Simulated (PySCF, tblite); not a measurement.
# CrNCl3: changes of charge

Aim: compute the changes of charge of CrNCl3 (`[N]#[Cr]([Cl])([Cl])[Cl]`).

Computed with tblite 0.8.0 and PySCF 2.14.0 and routines of our own; the level stands in each step. Atoms count from 0.

### 1 The starting structure

5 atoms, charge 0, multiplicity 1; geometry from: start built from the parent or by distance geometry.

### 2 Relaxing the molecule with GFN2-xTB

The job: settings as JSON, then the geometry in Å.

```
{"job": {"kind": "relax", "xc": "GFN2-xTB", "basis": "xTB"}, "charge": 0, "multiplicity": 1}
Cr     0.016500    -0.006500     0.025300
N     -0.003300    -0.005300     1.626500
Cl     1.978200     0.001900    -0.565800
Cl    -0.990500     1.717200    -0.561600
Cl    -0.983600    -1.701500    -0.558800
```

The run is started by

```
OMP_NUM_THREADS=1 python redox_run.py task.json out
```

This one command runs all jobs of the session in turn.

The program printed:

```text
step      E/eV     max force
  0    -507.71428    1.026
  1    -507.72423    0.465
  2    -507.72691    0.175
  3    -507.72799    0.071
  4    -507.72827    0.063
  5    -507.72851    0.056
  6    -507.72873    0.062
  7    -507.72887    0.044
  8    -507.72894    0.026
  9    -507.72899    0.021
 10    -507.72901    0.014
 11    -507.72902    0.004
```

The steps of the relaxation:

```csv
step,energy from step 0 (eV),largest force (eV/Å)
0,0.0000,1.0260
1,-0.0100,0.4648
2,-0.0126,0.1751
3,-0.0137,0.0706
4,-0.0140,0.0632
5,-0.0142,0.0560
6,-0.0145,0.0615
7,-0.0146,0.0439
8,-0.0147,0.0258
9,-0.0147,0.0207
10,-0.0147,0.0144
11,-0.0147,0.0044
```

Distances of close pairs at the start and the end, largest changes first:

```csv
bond,before (Å),after (Å),change (Å)
Cr0–Cl3,2.081,2.050,-0.030
Cr0–N1,1.601,1.619,+0.018
Cr0–Cl4,2.053,2.050,-0.003
Cr0–Cl2,2.049,2.050,+0.001
```

The next job starts from the end point, and lists it.

### 3 Vibrational analysis with GFN2-xTB

The job: settings as JSON, then the geometry in Å.

```
{"job": {"kind": "ir", "xc": "GFN2-xTB", "basis": "xTB"}, "charge": 0, "multiplicity": 1}
Cr     0.003401     0.000794     0.023330
N      0.004631    -0.001241     1.642244
Cl     1.966741     0.002334    -0.566944
Cl    -0.978535     1.702295    -0.564050
Cl    -0.979003    -1.698477    -0.568950
```

The program printed:

```text
mode    cm-1     km/mol
  1     129.7      0.09
  2     129.8      0.10
  3     181.2      0.18
  4     245.5     33.03
  5     245.6     33.63
  6     362.8      1.97
  7     439.4     61.18
  8     439.7     61.18
  9    1072.0      0.01
ZPE 19.415  H(298)-E 39.453  G(298)-E -63.113 kJ/mol  S 344.01 J/(mol K)
```

Which atoms move in the most intense modes:

```csv
cm⁻¹,km/mol,atoms
130,0.1,"Cl2 37 %, Cl4 36 %, Cl3 13 %, Cr0 10 %"
130,0.1,"Cl3 44 %, Cl4 21 %, Cl2 20 %, Cr0 10 %"
181,0.2,"Cr0 37 %, Cl3 18 %, Cl4 18 %, Cl2 18 %"
246,33.0,"N1 70 %, Cl3 12 %"
246,33.6,"N1 70 %, Cl2 14 %"
363,2.0,"Cl3 28 %, Cl4 28 %, Cl2 28 %, Cr0 11 %"
439,61.2,"Cr0 50 %, Cl3 33 %, Cl4 12 %"
440,61.2,"Cr0 50 %, Cl2 28 %, Cl4 21 %"
```

### 4 Geometry optimisation at BP86-D3(BJ)/ma-def2-SVP

The job: settings as JSON, then the geometry in Å.

```
{"job": {"xc": "BP86", "basis": "ma-def2-SVP", "d3": "d3bj", "grid": 1, "kind": "geom"}, "charge": 0, "multiplicity": 1}
Cr     0.003401     0.000794     0.023330
N      0.004631    -0.001241     1.642244
Cl     1.966741     0.002334    -0.566944
Cl    -0.978535     1.702295    -0.564050
Cl    -0.979003    -1.698477    -0.568950
```

The program printed:

```text
step   0  E = -2479.65065178  max force = 0.106307
step   1  E = -2479.66173781  max force = 0.025743
step   2  E = -2479.66587074  max force = 0.007031
step   3  E = -2479.66611747  max force = 0.001344
step   4  E = -2479.66611818  max force = 0.000480
step   5  E = -2479.66611913  max force = 0.000299
optimisation converged
```

Wall time 46 s (1 thread of Arm Neoverse V1, shared host).

Step by step:

```csv
step,energy from step 0 (eV),largest force component (eV/Å)
0,0.0000,5.4665
1,-0.3017,1.3238
2,-0.4141,0.3615
3,-0.4208,0.0691
4,-0.4209,0.0247
5,-0.4209,0.0154
```

Distances of close pairs at the start and the end, largest changes first:

```csv
bond,before (Å),after (Å),change (Å)
Cr0–N1,1.619,1.513,-0.106
Cr0–Cl2,2.050,2.134,+0.084
Cr0–Cl4,2.050,2.133,+0.083
Cr0–Cl3,2.050,2.132,+0.082
```

The final coordinates are the input of the step that follows.

```
                         at the end point                value
  point group (found at 0.08 Å tolerance)                  C3v
rotational constants (GHz, main isotopes)  1.814, 1.805, 1.145
                        dipole moment (D)                 0.50
```

### 5 Single point (CrNCl₃): BP86-D3(BJ)/ma-def2-SVP

Geometry: BP86-D3(BJ)/ma-def2-SVP.

The job: settings as JSON, then the geometry in Å.

```
{"job": {"kind": "sp", "xc": "BP86", "basis": "ma-def2-SVP", "d3": "d3bj", "grid": 2}, "charge": 0, "multiplicity": 1}
Cr     0.011700     0.000388     0.041790
N      0.202165    -0.012540     1.543077
Cl     1.971172     0.009443    -0.803992
Cl    -1.083104     1.777565    -0.393074
Cl    -1.084989    -1.769042    -0.422526
```

The program printed:

```text
coarse grid: 31520 points
cycle   1  E = -2478.6273462562  dE =  1.330e+00  |g| = 2.624e+00  |ddm| = 4.398e+00
cycle   2  E = -2472.4624447176  dE =  6.165e+00  |g| = 4.648e+00  |ddm| = 1.141e+01
cycle   3  E = -2477.1531520561  dE = -4.691e+00  |g| = 3.620e+00  |ddm| = 1.146e+01
cycle   4  E = -2475.1280709892  dE =  2.025e+00  |g| = 3.986e+00  |ddm| = 2.793e+00
cycle   5  E = -2478.1247437567  dE = -2.997e+00  |g| = 2.643e+00  |ddm| = 2.730e+00
cycle   6  E = -2476.4310696497  dE =  1.694e+00  |g| = 4.481e+00  |ddm| = 2.360e+00
cycle   7  E = -2476.8104734113  dE = -3.794e-01  |g| = 4.147e+00  |ddm| = 7.050e-01
cycle   8  E = -2477.0292208354  dE = -2.187e-01  |g| = 3.991e+00  |ddm| = 9.485e-01
cycle   9  E = -2477.1979119463  dE = -1.687e-01  |g| = 3.882e+00  |ddm| = 2.597e-01
cycle  10  E = -2475.2506006298  dE =  1.947e+00  |g| = 4.786e+00  |ddm| = 1.962e+00
cycle  11  E = -2478.4765603040  dE = -3.226e+00  |g| = 2.247e+00  |ddm| = 3.517e+00
cycle  12  E = -2479.6324861082  dE = -1.156e+00  |g| = 3.338e-01  |ddm| = 1.796e+00
cycle  13  E = -2479.5841881928  dE =  4.830e-02  |g| = 5.864e-01  |ddm| = 1.039e+00
cycle  14  E = -2479.6478351685  dE = -6.365e-02  |g| = 3.309e-01  |ddm| = 6.218e-01
cycle  15  E = -2479.6637668018  dE = -1.593e-02  |g| = 1.200e-01  |ddm| = 1.954e-01
cycle  16  E = -2479.6653999422  dE = -1.633e-03  |g| = 5.455e-02  |ddm| = 9.587e-02
cycle  17  E = -2479.6660907156  dE = -6.908e-04  |g| = 1.022e-02  |ddm| = 5.908e-02
cycle  18  E = -2479.6661171315  dE = -2.642e-05  |g| = 2.876e-03  |ddm| = 1.624e-02
cycle  19  E = -2479.6661185861  dE = -1.455e-06  |g| = 1.849e-03  |ddm| = 4.020e-03
final grid: 59488 points
cycle  20  E = -2479.6660043338  dE =  6.649e-05  |g| = 2.070e-02  |ddm| = 1.083e-02
cycle  21  E = -2479.6570238223  dE =  8.981e-03  |g| = 2.426e-01  |ddm| = 1.260e-01
cycle  22  E = -2479.6660696464  dE = -9.046e-03  |g| = 2.701e-03  |ddm| = 1.144e-01
cycle  23  E = -2479.6660712077  dE = -1.561e-06  |g| = 1.216e-03  |ddm| = 2.538e-03
cycle  24  E = -2479.6660714030  dE = -1.952e-07  |g| = 4.370e-04  |ddm| = 5.766e-04
cycle  25  E = -2479.6660714347  dE = -3.176e-08  |g| = 1.677e-04  |ddm| = 3.666e-04
cycle  26  E = -2479.6660714406  dE = -5.900e-09  |g| = 2.835e-06  |ddm| = 1.475e-04
converged SCF energy = -2479.6660714406
```

Run time: 15 s. Hardware: 1 thread of Arm Neoverse V1, shared host.

### 6 Single point (CrNCl3− (doublet)): BP86-D3(BJ)/ma-def2-SVP

Geometry: BP86-D3(BJ)/ma-def2-SVP, that of another charge or spin state.

The job: settings as JSON, then the geometry in Å.

```
{"job": {"kind": "sp", "xc": "BP86", "basis": "ma-def2-SVP", "d3": "d3bj", "grid": 2}, "charge": -1, "multiplicity": 2}
Cr     0.011700     0.000388     0.041790
N      0.202165    -0.012540     1.543077
Cl     1.971172     0.009443    -0.803992
Cl    -1.083104     1.777565    -0.393074
Cl    -1.084989    -1.769042    -0.422526
```

The program printed:

```text
final grid: 59488 points
cycle   1  E = -2479.7884801549  dE =  5.124e-05  |g| = 1.253e-02  |ddm| = 8.346e-03
cycle   2  E = -2479.7840471251  dE =  4.433e-03  |g| = 1.157e-01  |ddm| = 6.925e-02
cycle   3  E = -2479.7885306955  dE = -4.484e-03  |g| = 1.663e-03  |ddm| = 6.220e-02
cycle   4  E = -2479.7885321339  dE = -1.438e-06  |g| = 5.120e-04  |ddm| = 2.124e-03
cycle   5  E = -2479.7885322342  dE = -1.003e-07  |g| = 2.619e-04  |ddm| = 9.023e-04
cycle   6  E = -2479.7885323010  dE = -6.686e-08  |g| = 8.314e-05  |ddm| = 1.241e-03
cycle   7  E = -2479.7885323497  dE = -4.864e-08  |g| = 7.842e-05  |ddm| = 1.348e-03
cycle   8  E = -2479.7885326308  dE = -2.811e-07  |g| = 8.466e-05  |ddm| = 8.012e-03
cycle   9  E = -2479.7885333412  dE = -7.104e-07  |g| = 8.085e-05  |ddm| = 2.345e-02
cycle  10  E = -2479.7885333117  dE =  2.947e-08  |g| = 8.469e-05  |ddm| = 9.543e-04
cycle  11  E = -2479.7885348108  dE = -1.499e-06  |g| = 2.003e-04  |ddm| = 6.000e-02
cycle  12  E = -2479.7885343061  dE =  5.048e-07  |g| = 1.126e-04  |ddm| = 2.454e-02
cycle  13  E = -2479.7885339804  dE =  3.257e-07  |g| = 9.429e-05  |ddm| = 1.029e-02
cycle  14  E = -2479.7885350793  dE = -1.099e-06  |g| = 3.077e-04  |ddm| = 5.986e-02
cycle  15  E = -2479.7885348236  dE =  2.557e-07  |g| = 7.745e-04  |ddm| = 4.873e-02
cycle  16  E = -2479.7885345851  dE =  2.385e-07  |g| = 6.770e-05  |ddm| = 8.643e-02
cycle  17  E = -2479.7885339888  dE =  5.963e-07  |g| = 2.037e-04  |ddm| = 2.078e-02
cycle  18  E = -2479.7885343951  dE = -4.063e-07  |g| = 1.994e-04  |ddm| = 1.361e-02
cycle  19  E = -2479.7885346409  dE = -2.458e-07  |g| = 1.762e-04  |ddm| = 1.077e-02
cycle  20  E = -2479.7885352017  dE = -5.608e-07  |g| = 6.400e-05  |ddm| = 3.302e-02
cycle  21  E = -2479.7885353360  dE = -1.343e-07  |g| = 1.209e-04  |ddm| = 3.857e-02
cycle  22  E = -2479.7885353478  dE = -1.185e-08  |g| = 5.558e-05  |ddm| = 5.341e-03
cycle  23  E = -2479.7885353334  dE =  1.445e-08  |g| = 7.865e-05  |ddm| = 9.568e-03
cycle  24  E = -2479.7885352486  dE =  8.481e-08  |g| = 6.766e-05  |ddm| = 2.161e-02
cycle  25  E = -2479.7885353469  dE = -9.836e-08  |g| = 2.400e-05  |ddm| = 9.271e-03
cycle  26  E = -2479.7885353505  dE = -3.593e-09  |g| = 5.434e-06  |ddm| = 4.523e-03
converged SCF energy = -2479.7885353505
```

Run time: 3.7 min. Hardware: 1 thread of Arm Neoverse V1, shared host; peak memory 0.71 GiB.

### 7 Relaxing the molecule with GFN2-xTB

This step treats CrNCl3− (doublet).

The job: settings as JSON, then the geometry in Å.

```
{"job": {"kind": "relax", "xc": "GFN2-xTB", "basis": "xTB"}, "charge": -1, "multiplicity": 2}
Cr     0.027900    -0.005700     0.036500
N      0.191400    -0.003900     1.520100
Cl     1.988600     0.001800    -0.800800
Cl    -1.085600     1.792200    -0.413700
Cl    -1.088200    -1.772900    -0.411200
```

The program printed:

```text
step      E/eV     max force
  0    -514.53956    9.325
  1    -514.70936    4.770
  2    -514.98120    2.721
  3    -515.03971    2.484
  4    -515.08140    0.508
  5    -515.09764    0.561
  6    -515.14441    0.443
  7    -515.15036    0.390
  8    -515.17499    0.519
  9    -515.19355    0.594
 10    -515.20258    0.254
 11    -515.20536    0.200
 12    -515.20777    0.146
 13    -515.20865    0.128
 14    -515.20923    0.075
 15    -515.20992    0.147
 16    -515.21148    0.280
 17    -515.21424    0.394
 18    -515.21720    0.350
 19    -515.21864    0.166
 20    -515.21904    0.025
 21    -515.21908    0.024
 22    -515.21913    0.036
 23    -515.21921    0.046
 24    -515.21928    0.035
 25    -515.21932    0.022
 26    -515.21934    0.015
 27    -515.21934    0.011
 28    -515.21935    0.008
```

The steps of the relaxation:

| step | energy from step 0 (eV) | largest force (eV/Å) |
| --- | --- | --- |
| 0 | 0.0000 | 9.3249 |
| 1 | -0.1698 | 4.7701 |
| 2 | -0.4416 | 2.7211 |
| 3 | -0.5001 | 2.4840 |
| 4 | -0.5418 | 0.5080 |
| 5 | -0.5581 | 0.5609 |
| 6 | -0.6048 | 0.4433 |
| 7 | -0.6108 | 0.3900 |
| 8 | -0.6354 | 0.5186 |
| 9 | -0.6540 | 0.5940 |
| 10 | -0.6630 | 0.2541 |
| 11 | -0.6658 | 0.2002 |
| 12 | -0.6682 | 0.1461 |
| 13 | -0.6691 | 0.1277 |
| 14 | -0.6697 | 0.0748 |
| 15 | -0.6704 | 0.1473 |
| 16 | -0.6719 | 0.2797 |
| 17 | -0.6747 | 0.3940 |
| 18 | -0.6776 | 0.3501 |
| 19 | -0.6791 | 0.1663 |
| 20 | -0.6795 | 0.0254 |
| 21 | -0.6795 | 0.0240 |
| 22 | -0.6796 | 0.0358 |
| 23 | -0.6796 | 0.0458 |
| 24 | -0.6797 | 0.0352 |
| 25 | -0.6798 | 0.0215 |
| 26 | -0.6798 | 0.0153 |
| 27 | -0.6798 | 0.0114 |
| 28 | -0.6798 | 0.0076 |

Distances of close pairs at the start and the end, largest changes first:

```
   bond  before (Å)  after (Å)  change (Å)
 Cr0–N1       1.493      1.617      +0.125
Cr0–Cl4       2.138      2.212      +0.075
Cr0–Cl3       2.162      2.212      +0.050
Cr0–Cl2       2.132      2.112      -0.020
```

The end geometry stands in the next job.

### 8 Infrared spectrum with GFN2-xTB

The job: settings as JSON, then the geometry in Å.

```
{"job": {"kind": "ir", "xc": "GFN2-xTB", "basis": "xTB"}, "charge": -1, "multiplicity": 2}
Cr     0.170551     0.003024     0.096673
N      0.207476    -0.001932     1.713637
Cl     2.044714    -0.000651    -0.876869
Cl    -1.191841     1.640943    -0.499877
Cl    -1.196712    -1.629865    -0.502659
```

The program printed:

```text
mode    cm-1     km/mol
  1      86.5      0.00
  2      91.8      0.37
  3     141.8      0.70
  4     145.3     89.98
  5     206.3     15.68
  6     303.8      8.50
  7     310.7     81.13
  8     368.6    131.52
  9    1078.9      4.50
ZPE 16.351  H(298)-E 38.244  G(298)-E -73.458 kJ/mol  S 374.65 J/(mol K)
```

Which atoms move in the most intense modes:

```
cm⁻¹  km/mol                                   atoms
  92     0.4            Cl3 32 %, Cl4 31 %, Cl2 19 %
 142     0.7  Cr0 30 %, Cl3 23 %, Cl4 23 %, Cl2 16 %
 145    90.0                       N1 65 %, Cr0 15 %
 206    15.7                       N1 64 %, Cl2 14 %
 304     8.5  Cl2 39 %, Cl3 20 %, Cl4 20 %, Cr0 15 %
 311    81.1            Cr0 43 %, Cl4 29 %, Cl3 28 %
 369   131.5                      Cr0 58 %, Cl2 21 %
1079     4.5                       N1 78 %, Cr0 22 %
```

### 9 Geometry optimisation at BP86-D3(BJ)/ma-def2-SVP

This step treats CrNCl3− (doublet).

The job: settings as JSON, then the geometry in Å.

```
{"job": {"xc": "BP86", "basis": "ma-def2-SVP", "d3": "d3bj", "grid": 1, "kind": "geom"}, "charge": -1, "multiplicity": 2}
Cr     0.170551     0.003024     0.096673
N      0.207476    -0.001932     1.713637
Cl     2.044714    -0.000651    -0.876869
Cl    -1.191841     1.640943    -0.499877
Cl    -1.196712    -1.629865    -0.502659
```

The program printed:

```text
step   0  E = -2479.78975585  max force = 0.089503
step   1  E = -2479.79942004  max force = 0.024686
step   2  E = -2479.80150179  max force = 0.003241
step   3  E = -2479.80211702  max force = 0.004688
step   4  E = -2479.80219719  max force = 0.000960
step   5  E = -2479.80222455  max force = 0.001082
step   6  E = -2479.80205607  max force = 0.009506
step   7  E = -2479.80220210  max force = 0.008166
step   8  E = -2479.80240495  max force = 0.001219
step   9  E = -2479.80210920  max force = 0.002449
step  10  E = -2479.80234727  max force = 0.002145
step  11  E = -2479.80244391  max force = 0.000570
step  12  E = -2479.80244668  max force = 0.000450
optimisation converged
```

Wall time 3.4 min (1 thread of Arm Neoverse V1, shared host); peak memory 0.58 GiB.

Step by step: (the energy doesn't fall at every step)

| step | energy from step 0 (eV) | largest force component (eV/Å) |
| --- | --- | --- |
| 0 | 0.0000 | 4.6024 |
| 1 | -0.2630 | 1.2694 |
| 2 | -0.3196 | 0.1667 |
| 3 | -0.3364 | 0.2411 |
| 4 | -0.3385 | 0.0494 |
| 5 | -0.3393 | 0.0556 |
| 6 | -0.3347 | 0.4888 |
| 7 | -0.3387 | 0.4199 |
| 8 | -0.3442 | 0.0627 |
| 9 | -0.3362 | 0.1259 |
| 10 | -0.3426 | 0.1103 |
| 11 | -0.3453 | 0.0293 |
| 12 | -0.3453 | 0.0231 |

Distances of close pairs at the start and the end, largest changes first:

```csv
bond,before (Å),after (Å),change (Å)
Cr0–Cl2,2.112,2.243,+0.132
Cr0–N1,1.617,1.523,-0.094
Cr0–Cl3,2.212,2.243,+0.030
Cr0–Cl4,2.212,2.241,+0.028
```

The final coordinates are the input of the step that follows.

```
                         at the end point                value
rotational constants (GHz, main isotopes)  1.832, 1.508, 1.079
                                     ⟨S²⟩                0.771
```

### 10 Single point (CrNCl3): BP86-D3(BJ)/ma-def2-SVP

Geometry: BP86-D3(BJ)/ma-def2-SVP, that of another charge or spin state.

The job: settings as JSON, then the geometry in Å.

```
{"job": {"kind": "sp", "xc": "BP86", "basis": "ma-def2-SVP", "d3": "d3bj", "grid": 2}, "charge": 0, "multiplicity": 1}
Cr     0.113170    -0.047549     0.116219
N      0.308721     0.183944     1.609073
Cl     2.006813     0.312822    -1.031603
Cl    -1.360365     1.505785    -0.550629
Cl    -1.034164    -1.943849    -0.212687
```

The program printed:

```text
coarse grid: 31520 points
cycle   1  E = -2478.5884679702  dE =  1.170e+00  |g| = 2.668e+00  |ddm| = 4.196e+00
cycle   2  E = -2472.4483159956  dE =  6.140e+00  |g| = 4.602e+00  |ddm| = 1.012e+01
cycle   3  E = -2476.6250796424  dE = -4.177e+00  |g| = 3.973e+00  |ddm| = 1.026e+01
cycle   4  E = -2474.4366313087  dE =  2.188e+00  |g| = 4.209e+00  |ddm| = 2.711e+00
cycle   5  E = -2477.7301995475  dE = -3.294e+00  |g| = 2.815e+00  |ddm| = 2.617e+00
cycle   6  E = -2475.1331608222  dE =  2.597e+00  |g| = 4.765e+00  |ddm| = 3.558e+00
cycle   7  E = -2473.9570719043  dE =  1.176e+00  |g| = 5.027e+00  |ddm| = 1.274e+00
cycle   8  E = -2475.3187657968  dE = -1.362e+00  |g| = 4.659e+00  |ddm| = 1.649e+00
cycle   9  E = -2475.3566977043  dE = -3.793e-02  |g| = 4.653e+00  |ddm| = 3.616e-01
cycle  10  E = -2466.0822907744  dE =  9.274e+00  |g| = 6.842e+00  |ddm| = 4.092e+00
cycle  11  E = -2474.2826997914  dE = -8.200e+00  |g| = 3.948e+00  |ddm| = 6.699e+00
...
cycle  76  E = -2479.5661350764  dE =  3.719e-02  |g| = 5.572e-01  |ddm| = 1.071e+00
cycle  77  E = -2479.6439591911  dE = -7.782e-02  |g| = 1.575e-01  |ddm| = 7.822e-01
cycle  78  E = -2479.6525040084  dE = -8.545e-03  |g| = 5.458e-02  |ddm| = 2.776e-01
cycle  79  E = -2479.6526477007  dE = -1.437e-04  |g| = 5.550e-02  |ddm| = 8.581e-02
cycle  80  E = -2479.6533340660  dE = -6.864e-04  |g| = 1.479e-02  |ddm| = 3.720e-02
cycle  81  E = -2479.6533953922  dE = -6.133e-05  |g| = 5.149e-03  |ddm| = 2.034e-02
cycle  82  E = -2479.6534009654  dE = -5.573e-06  |g| = 7.006e-04  |ddm| = 6.109e-03
cycle  83  E = -2479.6534010856  dE = -1.202e-07  |g| = 2.612e-04  |ddm| = 1.130e-03
cycle  84  E = -2479.6534011111  dE = -2.543e-08  |g| = 3.978e-05  |ddm| = 3.560e-04
cycle  85  E = -2479.6534011114  dE = -3.774e-10  |g| = 9.335e-06  |ddm| = 5.382e-05
converged SCF energy = -2479.6534011114
```

It took 47 s on 1 thread of Arm Neoverse V1, shared host.

### 11 Single point (CrNCl3− (doublet)): BP86-D3(BJ)/ma-def2-SVP

Geometry: BP86-D3(BJ)/ma-def2-SVP.

The job: settings as JSON, then the geometry in Å.

```
{"job": {"kind": "sp", "xc": "BP86", "basis": "ma-def2-SVP", "d3": "d3bj", "grid": 2}, "charge": -1, "multiplicity": 2}
Cr     0.113170    -0.047549     0.116219
N      0.308721     0.183944     1.609073
Cl     2.006813     0.312822    -1.031603
Cl    -1.360365     1.505785    -0.550629
Cl    -1.034164    -1.943849    -0.212687
```

The program printed:

```text
final grid: 59488 points
cycle   1  E = -2476.1705577014  dE =  3.503e+00  |g| = 2.233e+00  |ddm| = 1.623e+01
cycle   2  E = -2453.6522959032  dE =  2.252e+01  |g| = 5.075e+00  |ddm| = 2.626e+01
cycle   3  E = -2472.4411291150  dE = -1.879e+01  |g| = 4.175e+00  |ddm| = 2.254e+01
cycle   4  E = -2471.2332950658  dE =  1.208e+00  |g| = 4.267e+00  |ddm| = 3.074e+00
cycle   5  E = -2470.4422501380  dE =  7.910e-01  |g| = 4.434e+00  |ddm| = 2.293e+00
cycle   6  E = -2471.1696159321  dE = -7.274e-01  |g| = 4.393e+00  |ddm| = 1.817e+00
cycle   7  E = -2471.0147448536  dE =  1.549e-01  |g| = 4.408e+00  |ddm| = 3.258e-01
cycle   8  E = -2470.8064393376  dE =  2.083e-01  |g| = 4.420e+00  |ddm| = 2.877e-01
cycle   9  E = -2470.6411207591  dE =  1.653e-01  |g| = 4.407e+00  |ddm| = 3.782e-01
cycle  10  E = -2407.9943804998  dE =  6.265e+01  |g| = 6.904e+00  |ddm| = 1.192e+02
cycle  11  E = -2474.6833196247  dE = -6.669e+01  |g| = 3.542e+00  |ddm| = 1.188e+02
cycle  12  E = -2473.8887941334  dE =  7.945e-01  |g| = 3.097e+00  |ddm| = 4.261e+00
cycle  13  E = -2472.5728050778  dE =  1.316e+00  |g| = 3.973e+00  |ddm| = 3.829e+00
cycle  14  E = -2478.2329734802  dE = -5.660e+00  |g| = 1.781e+00  |ddm| = 3.157e+00
cycle  15  E = -2478.4711738033  dE = -2.382e-01  |g| = 1.916e+00  |ddm| = 2.331e+00
cycle  16  E = -2477.8364721868  dE =  6.347e-01  |g| = 2.409e+00  |ddm| = 1.825e+00
cycle  17  E = -2477.2796405039  dE =  5.568e-01  |g| = 2.767e+00  |ddm| = 4.348e-01
cycle  18  E = -2479.1247702210  dE = -1.845e+00  |g| = 1.462e+00  |ddm| = 1.305e+00
cycle  19  E = -2479.1210740582  dE =  3.696e-03  |g| = 1.467e+00  |ddm| = 2.464e-01
cycle  20  E = -2478.9654629769  dE =  1.556e-01  |g| = 1.645e+00  |ddm| = 3.535e-01
cycle  21  E = -2478.6750932103  dE =  2.904e-01  |g| = 1.912e+00  |ddm| = 2.084e-01
cycle  22  E = -2479.0767225475  dE = -4.016e-01  |g| = 1.529e+00  |ddm| = 3.754e-01
cycle  23  E = -2479.5303856424  dE = -4.537e-01  |g| = 8.298e-01  |ddm| = 1.102e+00
cycle  24  E = -2479.7487266862  dE = -2.183e-01  |g| = 3.931e-01  |ddm| = 7.171e-01
cycle  25  E = -2479.7965619485  dE = -4.784e-02  |g| = 1.231e-01  |ddm| = 2.292e-01
cycle  26  E = -2479.8011066506  dE = -4.545e-03  |g| = 5.559e-02  |ddm| = 8.851e-02
cycle  27  E = -2479.8020060331  dE = -8.994e-04  |g| = 2.469e-02  |ddm| = 3.039e-02
cycle  28  E = -2479.8022141814  dE = -2.081e-04  |g| = 3.054e-03  |ddm| = 1.443e-02
cycle  29  E = -2479.8022191895  dE = -5.008e-06  |g| = 7.424e-04  |ddm| = 4.167e-03
cycle  30  E = -2479.8022195800  dE = -3.906e-07  |g| = 2.159e-04  |ddm| = 2.347e-03
cycle  31  E = -2479.8022196955  dE = -1.154e-07  |g| = 2.049e-04  |ddm| = 1.643e-03
cycle  32  E = -2479.8022197665  dE = -7.102e-08  |g| = 1.675e-04  |ddm| = 1.440e-03
cycle  33  E = -2479.8022198399  dE = -7.347e-08  |g| = 3.280e-05  |ddm| = 2.474e-03
cycle  34  E = -2479.8022198425  dE = -2.512e-09  |g| = 1.129e-05  |ddm| = 4.221e-04
converged SCF energy = -2479.8022198425
```

Wall time 1.8 min (1 thread of Arm Neoverse V1, shared host).

[end of part 1 of 2]
